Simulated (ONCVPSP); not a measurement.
# Pseudopotential generation for copper: ONCV, PBEsol

Aim: build the potential from the settings below, then test how well it stands in for the atom: other configurations, scattering, ghost states and the plane-wave cutoff that it needs.

Method: ONCVPSP 4.0.1.1 (patched build), PBEsol, scalar-relativistic.

### Step 1. The atom and the settings

The settings as typed:

| Property | Result |
| --- | --- |
| element | copper (Cu, Z = 29) |
| type | optimised norm-conserving Vanderbilt (ONCV) |
| frozen core | [Ne] |
| valence charge | 19 |
| reference configuration | 3s2 3p6 3d9.5 (charge +1.5) |
| partial waves | 3s: rc 0.90 bohr, ncon 4, nbas 7, qcut 13.7 1/bohr, 2 projectors, debl 2.5 Ha; 3p: rc 1.10 bohr, ncon 3, nbas 7, qcut 13.2 1/bohr, 2 projectors, debl 1.6 Ha; 3d: rc 0.90 bohr, ncon 5, nbas 10, qcut 20.7 1/bohr, 2 projectors, debl 3.8 Ha |
| local potential | polynomial inside 0.80 bohr (lpopt 5, dvloc0 6 Ha) |
| core correction | polynomial model core, fcfact 0.5 |

The nodes and maxima of the atom's own shells, from an earlier all-electron run, set the scale for the radii.

All-electron outer shells of the reference configuration (PBEsol, scalar-relativistic, ld1.x):

```csv
shell,level (eV),outermost node (bohr),outermost maximum (bohr)
3s,-130.97,0.29,0.61
3p,-88.54,0.26,0.62
3d,-21.16,–,0.60
4s,-16.72,0.88,2.03
4p,-10.49,0.96,2.54
```

### Step 2. Generation

The input, Cu.dat:

```
# ATOM AND REFERENCE CONFIGURATION
# atsym  z   nc   nv     iexc    psfile
  Cu 29.00    3    3  -116133      upf
#
#   n    l    f
    1    0    2.00
    2    0    2.00
    2    1    6.00
    3    0    2.00
    3    1    6.00
    3    2    9.50
#
# PSEUDOPOTENTIAL AND OPTIMIZATION
# lmax
    2
#
#   l,   rc,      ep,       ncon, nbas, qcut
    0    0.90    0.00    4    7   13.70
    1    1.10    0.00    3    7   13.20
    2    0.90    0.00    5   10   20.70
#
# LOCAL POTENTIAL
# lloc, lpopt,  rc(5),   dvloc0
    4    5    0.80    6.00
#
# VANDERBILT-KLEINMAN-BYLANDER PROJECTORs
# l, nproj, debl
    0    2    2.50
    1    2    1.60
    2    2    3.80
#
# MODEL CORE CHARGE
# icmod, fcfact, rcfact
    1    0.50    0.00
#
# LOG DERIVATIVE ANALYSIS
# epsh1, epsh2, depsh
   -6.00    5.00    0.04
#
# OUTPUT GRID
# rlmax, drl
    6.00    0.01
#
# TEST CONFIGURATIONS
# ncnf
    4
# nvcnf
#   n    l    f
    4
    3    0    2.00
    3    1    6.00
    3    2   10.00
    4    0    1.00
#
    3
    3    0    2.00
    3    1    6.00
    3    2   10.00
#
    3
    3    0    2.00
    3    1    6.00
    3    2    9.00
#
    4
    3    0    2.00
    3    1    6.00
    3    2    9.00
    4    0    2.00
#
```

On the command line:

```sh
$ oncvpsp.x < Cu.dat > Cu.out
```

What the program wrote to Cu.out (without the consistency checks and plot data):

```text
ONCVPSP  (Optimized Norm-Conservinng Vanderbilt PSeudopotential)
scalar-relativistic version 4.0.1.1, modified

#   n    l    f        energy (Ha)
    1    0    2.00    -3.2558184E+02
    2    0    2.00    -3.9610979E+01
    2    1    6.00    -3.4281710E+01
    3    0    2.00    -4.8131031E+00
    3    1    6.00    -3.2538807E+00
    3    2    9.50    -7.7763690E-01

Reference configufation results
  iterations    29
  all-electron total energy (Ha)   -1.65287439D+03

Begin loop to  construct optimized pseudo wave functions
and semi-local pseudopoentials for all angular momenta

WARNING wellstate: negative energy specified for n= 4 l=  0
WARNING scattering state with energy  0.25000000
WARNING will be used for the first projector

   Wellstate for l =  0  n =  5
     eigenvalue =   0.2500
     asymptotic potential =   0.7500
     half-point radius =  3.9773

Calculating optimized projector #   1

 for l=   0

    Fraction of norm inside rc  0.783963
    Optimizing pswf for qcut=  13.72 a_B^-1,  ecut=  94.14 Ha
    Residual kinetic energy error=  4.03D-06 Ha

    Energy error per electron        Cutoff
         Ha          eV             Ha
         0.01000     0.27211       56.03
         0.00100     0.02721       70.33
         0.00010     0.00272       80.87
         0.00001     0.00027       89.98

Calculating optimized projector #   2

 for l=   0

    Fraction of norm inside rc  0.018525
    Optimizing pswf for qcut=  13.72 a_B^-1,  ecut=  94.14 Ha
    Residual kinetic energy error=  8.19D-07 Ha

    Energy error per electron        Cutoff
         Ha          eV             Ha
         0.01000     0.27211       36.54
         0.00100     0.02721       56.43
         0.00010     0.00272       71.92
         0.00001     0.00027       83.53

WARNING wellstate: negative energy specified for n= 4 l=  1
WARNING scattering state with energy  0.25000000
WARNING will be used for the first projector

   Wellstate for l =  1  n =  5
     eigenvalue =   0.2500
     asymptotic potential =   0.7500
     half-point radius =  5.0845

Calculating optimized projector #   1

 for l=   1

    Fraction of norm inside rc  0.875446
    Optimizing pswf for qcut=  13.21 a_B^-1,  ecut=  87.22 Ha
    Residual kinetic energy error=  1.83D-08 Ha

    Energy error per electron        Cutoff
         Ha          eV             Ha
         0.01000     0.27211       36.90
         0.00100     0.02721       47.35
         0.00010     0.00272       56.61
         0.00001     0.00027       64.68

Calculating optimized projector #   2

 for l=   1

    Fraction of norm inside rc  0.021024
    Optimizing pswf for qcut=  13.21 a_B^-1,  ecut=  87.22 Ha
    Residual kinetic energy error=  2.46D-09 Ha

    Energy error per electron        Cutoff
         Ha          eV             Ha
         0.01000     0.27211       23.93
         0.00100     0.02721       35.51
         0.00010     0.00272       45.83
         0.00001     0.00027       54.93

   Wellstate for l =  2  n =  5
     eigenvalue =   3.0224
     asymptotic potential =   3.5224
     half-point radius =  2.3670

Calculating optimized projector #   1

 for l=   2

    Fraction of norm inside rc  0.557664
    Optimizing pswf for qcut=  20.70 a_B^-1,  ecut= 214.22 Ha
    Residual kinetic energy error=  5.23D-08 Ha

    Energy error per electron        Cutoff
         Ha          eV             Ha
         0.01000     0.27211      117.06
         0.00100     0.02721      143.55
         0.00010     0.00272      165.44
         0.00001     0.00027      183.04

Calculating optimized projector #   2

 for l=   2

    Fraction of norm inside rc  0.044568
    Optimizing pswf for qcut=  20.70 a_B^-1,  ecut= 214.22 Ha
    Residual kinetic energy error=  7.07D-08 Ha

    Energy error per electron        Cutoff
         Ha          eV             Ha
         0.01000     0.27211      101.96
         0.00100     0.02721      133.95
         0.00010     0.00272      160.10
         0.00001     0.00027      181.28

Construct Vanderbilt / Kleinmman-Bylander projectors

B matrix Hermiticity error, ll=   0
   1   2   -5.4885E-04

  Orthonormal projector coefficients  2.3698E+01 -7.9611E-01

B matrix Hermiticity error, ll=   1
   1   2   -3.1620E-04

  Orthonormal projector coefficients  2.1084E+00 -1.0211E+00

B matrix Hermiticity error, ll=   2
   1   2   -4.2508E-04

  Orthonormal projector coefficients -2.7096E+01 -6.8007E+00

Model core correction analysis
  based on d2Exc/dn_idn_j

d2excae - all-electron derivatives

   -4.167396D-02   -3.839892D-02   -2.716852D-02
   -3.850945D-02   -3.653093D-02   -2.600824D-02
   -2.757366D-02   -2.634212D-02   -2.128735D-02

d2excps - pseudofunction derivatives with no core correction

   -4.277982D-02   -4.011384D-02   -3.069542D-02
   -4.022429D-02   -3.796736D-02   -2.929546D-02
   -3.110034D-02   -2.962922D-02   -2.337184D-02

rms 2nd derivative error    2.581995E-03

Polynomial model core charge

d2excps - pseudofunction derivatives with core correction

   -4.133915D-02   -3.840920D-02   -2.917945D-02
   -3.851968D-02   -3.601583D-02   -2.760778D-02
   -2.958438D-02   -2.794152D-02   -2.187690D-02

rms 2nd derivative error    1.244035E-03

Pseudoatom total energy -196.398330

Diagnostic tests using Vanderbilt-Kleinman-Bylander pseudopotentials
  1 or more projectors used as specified by nproj input data

   l    rcore       rmatch      e in        delta e   norm test  slope test

   0   0.9005441   0.9278866  -4.8131031  -0.0002462   1.0003074   1.0002854
   0   0.9005441   0.9278866   0.2500000  -0.0006418   1.0005502   1.0005502

   1   1.1036626   1.1371722  -3.2538807   0.0000006   1.0002072   1.0002280
   1   1.1036626   1.1371722   0.2500000   0.0000705   1.0004055   1.0004055

   2   0.9005441   0.9278866  -0.7776369   0.0000029   1.0001459   1.0001400
   2   0.9005441   0.9278866   3.0223631  -0.0000046   1.0004762   1.0004762

 Testing for bound ghosts
   n   l    E NL Schr. Eq   E Basis Diag.   E Cutoff

   1   0       -4.813349       -4.813116    232.55

   2   1       -3.253880       -3.253806    183.30

   3   2       -0.777634       -0.746982    682.80

 Testing for highly-localized positive-energy ghosts
       l    <radius>/rc     E Basis Diag.   E Cutoff

Test configuration 0

   n   l     f        eae           eps        diff
   1   0  2.0000 -325.58183753
   2   0  2.0000  -39.61097882
   2   1  6.0000  -34.28170972
   3   0  2.0000   -4.81310314   -4.81334937   -2.46D-04
   3   1  6.0000   -3.25388070   -3.25388015    5.58D-07
   3   2  9.5000   -0.77763690   -0.77763403    2.87D-06

    Total energies and differences
      AE_ref= -1.65287439D+03  AE_tst= -1.65287439D+03  dif=  0.00D+00
      PS_ref= -1.96398330D+02  PS_tst= -1.96398330D+02  dif=  1.79D-12
      PSP excitation error= -1.79D-12

Test configuration 1

   n   l     f        eae           eps        diff
   1   0  2.0000 -324.97347039
   2   0  2.0000  -39.00749990
   2   1  6.0000  -33.67798976
   3   0  2.0000   -4.20429104   -4.20463643   -3.45D-04
   3   1  6.0000   -2.64592314   -2.64608906   -1.66D-04
   3   2 10.0000   -0.18594224   -0.18590948    3.28D-05
   4   0  1.0000   -0.16936025   -0.16938199   -2.17D-05

    Total energies and differences
      AE_ref= -1.65287439D+03  AE_tst= -1.65349048D+03  dif= -6.16D-01
      PS_ref= -1.96398330D+02  PS_tst= -1.97014433D+02  dif= -6.16D-01
      PSP excitation error=  1.26D-05

Test configuration 2

   n   l     f        eae           eps        diff
   1   0  2.0000 -325.28907822
   2   0  2.0000  -39.31314948
   2   1  6.0000  -33.98450218
   3   0  2.0000   -4.51954537   -4.51965450   -1.09D-04
   3   1  6.0000   -2.96243084   -2.96227013    1.61D-04
   3   2 10.0000   -0.50135177   -0.50134390    7.87D-06

    Total energies and differences
      AE_ref= -1.65287439D+03  AE_tst= -1.65319260D+03  dif= -3.18D-01
      PS_ref= -1.96398330D+02  PS_tst= -1.96716559D+02  dif= -3.18D-01
      PSP excitation error=  1.60D-05

Test configuration 3

   n   l     f        eae           eps        diff
   1   0  2.0000 -325.91458699
   2   0  2.0000  -39.95090070
   2   1  6.0000  -34.62084051
   3   0  2.0000   -5.14282741   -5.14326918   -4.42D-04
   3   1  6.0000   -3.58067272   -3.58092671   -2.54D-04
   3   2  9.0000   -1.08797326   -1.08794610    2.72D-05

    Total energies and differences
      AE_ref= -1.65287439D+03  AE_tst= -1.65240935D+03  dif=  4.65D-01
      PS_ref= -1.96398330D+02  PS_tst= -1.95933262D+02  dif=  4.65D-01
      PSP excitation error= -2.48D-05

Test configuration 4

   n   l     f        eae           eps        diff
   1   0  2.0000 -325.16519108
   2   0  2.0000  -39.22057682
   2   1  6.0000  -33.88892368
   3   0  2.0000   -4.39894928   -4.39971597   -7.67D-04
   3   1  6.0000   -2.83583983   -2.83658518   -7.45D-04
   3   2  9.0000   -0.35081469   -0.35064550    1.69D-04
   4   0  2.0000   -0.21431783   -0.21436700   -4.92D-05

    Total energies and differences
      AE_ref= -1.65287439D+03  AE_tst= -1.65341747D+03  dif= -5.43D-01
      PS_ref= -1.96398330D+02  PS_tst= -1.96941599D+02  dif= -5.43D-01
      PSP excitation error=  1.92D-04
```

It took 7.5 s on 1 thread of Neoverse-N1, shared host.

The projector energies used in the s channel were -4.813, 0.250 Ha; the program set a typed value aside. The projector energies used in the p channel were -3.254, 0.250 Ha; the program set a typed value aside.

All-electron and pseudo partial waves u(r) = r·R(r), from the program's wave files:

| r (bohr) | 3d AE | 3d PS |
| --- | --- | --- |
| 0.055 | 0.0263 | 0.0077 |
| 0.110 | 0.1307 | 0.0563 |
| 0.165 | 0.2879 | 0.1678 |
| 0.220 | 0.4588 | 0.3367 |
| 0.275 | 0.6170 | 0.5334 |
| 0.330 | 0.7492 | 0.7207 |
| 0.385 | 0.8511 | 0.8686 |
| 0.440 | 0.9236 | 0.9644 |
| 0.495 | 0.9696 | 1.0117 |
| 0.550 | 0.9932 | 1.0242 |
| 0.605 | 0.9994 | 1.0168 |
| 0.660 | 0.9922 | 0.9995 |
| 0.715 | 0.9751 | 0.9771 |
| 0.770 | 0.9509 | 0.9512 |
| 0.825 | 0.9220 | 0.9218 |
| 0.880 | 0.8899 | 0.8898 |
| 0.935 | 0.8561 | 0.8560 |
| 0.990 | 0.8214 | 0.8213 |
| 1.045 | 0.7865 | 0.7864 |
| 1.100 | 0.7519 | 0.7517 |
| 1.155 | 0.7178 | 0.7177 |
| 1.210 | 0.6847 | 0.6846 |
| 1.265 | 0.6525 | 0.6524 |
| 1.320 | 0.6214 | 0.6213 |
| 1.375 | 0.5915 | 0.5914 |
| 1.430 | 0.5628 | 0.5627 |

Densities times 4π (e/bohr³); a dash where the program caps the true core:

| r (bohr) | pseudo valence | true core | model core |
| --- | --- | --- | --- |
| 0.055 | 3.536 | – | 834.5 |
| 0.165 | 25.48 | – | 647.7 |
| 0.275 | 68.06 | 279.4 | 249.9 |
| 0.385 | 91.3 | 43.31 | 43.31 |
| 0.495 | 82.14 | 6.041 | 6.041 |
| 0.605 | 60.47 | 0.8157 | 0.8157 |
| 0.715 | 40.4 | 0.1082 | 0.1082 |
| 0.825 | 25.56 | 0.0144 | 0.0144 |
| 0.935 | 15.75 | 0.001924 | 0.001924 |
| 1.045 | 9.661 | 0.0002593 | 0.0002593 |
| 1.155 | 5.99 | 3.559e-05 | 3.559e-05 |
| 1.265 | 3.774 | 4.935e-06 | 4.935e-06 |
| 1.375 | 2.427 | 7.255e-07 | 7.255e-07 |

### Step 3. Transferability, from the output's test configurations

The tests as a table, with energies relative to 3s2 3p6 3d9.5.

| valence configuration | charge | ΔE all-electron (eV) | error AE − PS (meV) |
| --- | --- | --- | --- |
| 3s2 3p6 3d10 4s1 | 0 | -16.765 | +0.3 |
| 3s2 3p6 3d10 | +1 | -8.659 | +0.4 |
| 3s2 3p6 3d9 | +2 | 12.654 | -0.7 |
| 3s2 3p6 3d9 4s2 | 0 | -14.778 | +5.2 |

### Step 4. Scattering by logarithmic derivatives

Taken from the files of the generation run. The phase is arctan(r·R′/R) of the radial function R, unwrapped, with energies in Ha. A pole is an energy at which the radial function vanishes at the test radius. The pseudo phase is shifted by a multiple of π to meet the all-electron one at the reference energy. Levels narrower than the energy grid can be missing from the poles. The last column is the largest difference on the grid between −0.5 and +0.5 Ha.

| channel | radius (bohr) | reference (Ha) | poles AE | poles PS | window around the reference with phases within 0.05 rad (Ha) | largest difference near zero (rad) |
| --- | --- | --- | --- | --- | --- | --- |
| s | 0.91 | -4.81 | -1.26 | -1.26 | the whole range | 0.000 |
| p | 1.12 | -3.25 | -1.92 | -1.92 | the whole range | 0.000 |
| d | 0.91 | -0.78 | 2.30 | 2.30 | the whole range | 0.000 |

Phases (rad) along the scan:

| E (Ha) | s AE | s PS | p AE | p PS |
| --- | --- | --- | --- | --- |
| -5.96 | 2.262 | 2.262 | 0.897 | 0.897 |
| -5.40 | 2.071 | 2.071 | 0.689 | 0.689 |
| -4.84 | 1.936 | 1.936 | 0.276 | 0.276 |
| -4.28 | 1.838 | 1.838 | -0.418 | -0.418 |
| -3.72 | 1.764 | 1.764 | -0.991 | -0.991 |
| -3.16 | 1.706 | 1.706 | -1.288 | -1.288 |
| -2.60 | 1.658 | 1.658 | -1.450 | -1.450 |
| -2.04 | 1.618 | 1.618 | -1.553 | -1.553 |
| -1.48 | 1.583 | 1.583 | -1.628 | -1.628 |
| -0.92 | 1.552 | 1.552 | -1.690 | -1.690 |
| -0.36 | 1.524 | 1.524 | -1.746 | -1.746 |
| 0.20 | 1.498 | 1.498 | -1.802 | -1.802 |
| 0.76 | 1.472 | 1.472 | -1.861 | -1.861 |
| 1.32 | 1.447 | 1.447 | -1.930 | -1.930 |
| 1.88 | 1.422 | 1.422 | -2.016 | -2.016 |
| 2.44 | 1.397 | 1.397 | -2.130 | -2.130 |
| 3.00 | 1.369 | 1.369 | -2.291 | -2.291 |
| 3.56 | 1.340 | 1.340 | -2.531 | -2.531 |
| 4.12 | 1.309 | 1.308 | -2.881 | -2.882 |
| 4.68 | 1.273 | 1.273 | -3.309 | -3.311 |

### Step 5. Convergence and ghost test

From the same output: the cutoffs (Ha) at which the residual kinetic energy of the hardest occupied pseudo-wave falls to 1 and 0.1 mHa per electron are 144 Ha and 165 Ha.

The program's own ghost test: no bound ghost flagged; no localised positive-energy state flagged.

Cutoff (Ha) at which the first wave of each channel reaches a given error (Ha per electron):

| error | s | p | d |
| --- | --- | --- | --- |
| 1.0e-02 | 56.0 | 36.9 | 117.1 |
| 3.2e-03 | 63.8 | 42.3 | 131.0 |
| 1.0e-03 | 70.3 | 47.4 | 143.5 |
| 3.2e-04 | 76.1 | 52.3 | 155.1 |
| 1.0e-04 | 80.9 | 56.6 | 165.4 |
| 3.2e-05 | 85.8 | 60.8 | 174.2 |
| 1.0e-05 | 90.0 | 64.7 | 183.0 |

### Step 6. Results

| quantity | value |
| --- | --- |
| cutoffs for 1 and 0.1 mHa per electron, occupied waves | 144 Ha and 165 Ha |
| bound ghosts | none found |
| GHOST(+) flags | none at low energy |
| largest test error (AE − PS) | +5.2 meV, for 3s2 3p6 3d9 4s2 |
| largest phase difference near zero energy, channels read | 0.000 rad |
| rms error of d²Exc/dn², without and with the model core | 2.58 and 1.24 mHa |
| projector energies reset by the program | s: -4.813, 0.250 Ha; p: -3.254, 0.250 Ha |

What this shows: By total energies transferability is good: the largest error is 5.2 meV on 14.8 eV, for 3s2 3p6 3d9 4s2. It counts as very hard, with 144 Ha needed at the looser tolerance. At the looser tolerance the 3d wave is the slowest; 3s needs 70 Ha. No bound ghost shows below the valence levels. Near zero energy the phases of the channels with partial waves agree within 0.001 rad.
